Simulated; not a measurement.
Consider vertical energies of changing the electron count of CH4BFO, SMILES BOCF (the DFT code, driven from Python).

The script reads `ch4bfo.xyz`:
```text
8

B    -0.86650    0.81300    0.50400
O    -0.59950   -0.57470    0.34720
C     0.59050   -0.68990   -0.35970
F     0.99880   -2.02220   -0.48590
H    -1.56080    1.39830   -0.34790
H    -0.54800    1.46890    1.44330
H     0.57950   -0.25400   -1.36610
H     1.49820   -0.19650    0.20930
```

Script `ch4bfo_ip.py`:
```python
'''Vertical ionisation energy and electron affinity of CH4BFO.'''

import dft as az


def single_point(molecule, charge=0, unpaired=0):
    calc = (
        molecule.calculation()
        .basis(gaussian='def2-SVPD')
        .functional('hf')
        .scf(lower_state_search='off')
    )
    if charge:
        calc = calc.charge(charge)
    if unpaired:
        calc = calc.spin('collinear', total=unpaired)
    return calc.run(threads=1).report['free_energy_ev']


def main() -> None:
    mol = az.Crystal.molecule_from_extxyz('ch4bfo.xyz')

    # total-energy differences at one geometry
    parent = single_point(mol, 0, 0)
    cation = single_point(mol, 1, 1)
    print(f'E(N)   = {parent:.5f} eV')
    print(f'E(N-1) = {cation:.5f} eV  (1 unpaired)')
    print(f'vertical ionisation energy {cation - parent:.3f} eV')
    anion = single_point(mol, -1, 1)
    print(f'E(N+1) = {anion:.5f} eV  (1 unpaired)')
    print(f'vertical electron affinity {parent - anion:.3f} eV' + ('' if anion < parent else ' (unbound in this basis)'))
    print(f'fundamental gap IP - EA = {cation + anion - 2 * parent:.3f} eV')


if __name__ == '__main__':
    main()
```

What does it cost to change the electron count at this fixed geometry?

At this unrelaxed geometry removing an electron costs 10.14 eV and an added one is unbound in this basis (by 0.87 eV).

What the script printed:

Running `python ch4bfo_ip.py` prints:
```text
E(N)   = -6503.29602 eV
E(N-1) = -6493.15329 eV  (1 unpaired)
vertical ionisation energy 10.143 eV
E(N+1) = -6502.42209 eV  (1 unpaired)
vertical electron affinity -0.874 eV (unbound in this basis)
fundamental gap IP - EA = 11.017 eV
```

Notes:
- The settings weren't tested for convergence.
- The geometry is a force-field or estimated start, not a minimum of this method, and the basis set is short of its limit. All parts are taken at fixed geometry, without zero-point energy. At an unrelaxed start these energies can be a whole eV from those at the minimum, and a small affinity can change sign.
- Hartree-Fock leaves correlation out, so bond, atomisation and ionisation energies come out well too low.
- A negative electron affinity means that the anion is unbound here; its size hangs on the basis and tends to about zero as the basis grows, and so does its part in any gap built on it.
- It ran for 3.7 s on 1 thread of Arm Neoverse V2, with other jobs on the host, peak memory 0.28 GiB.
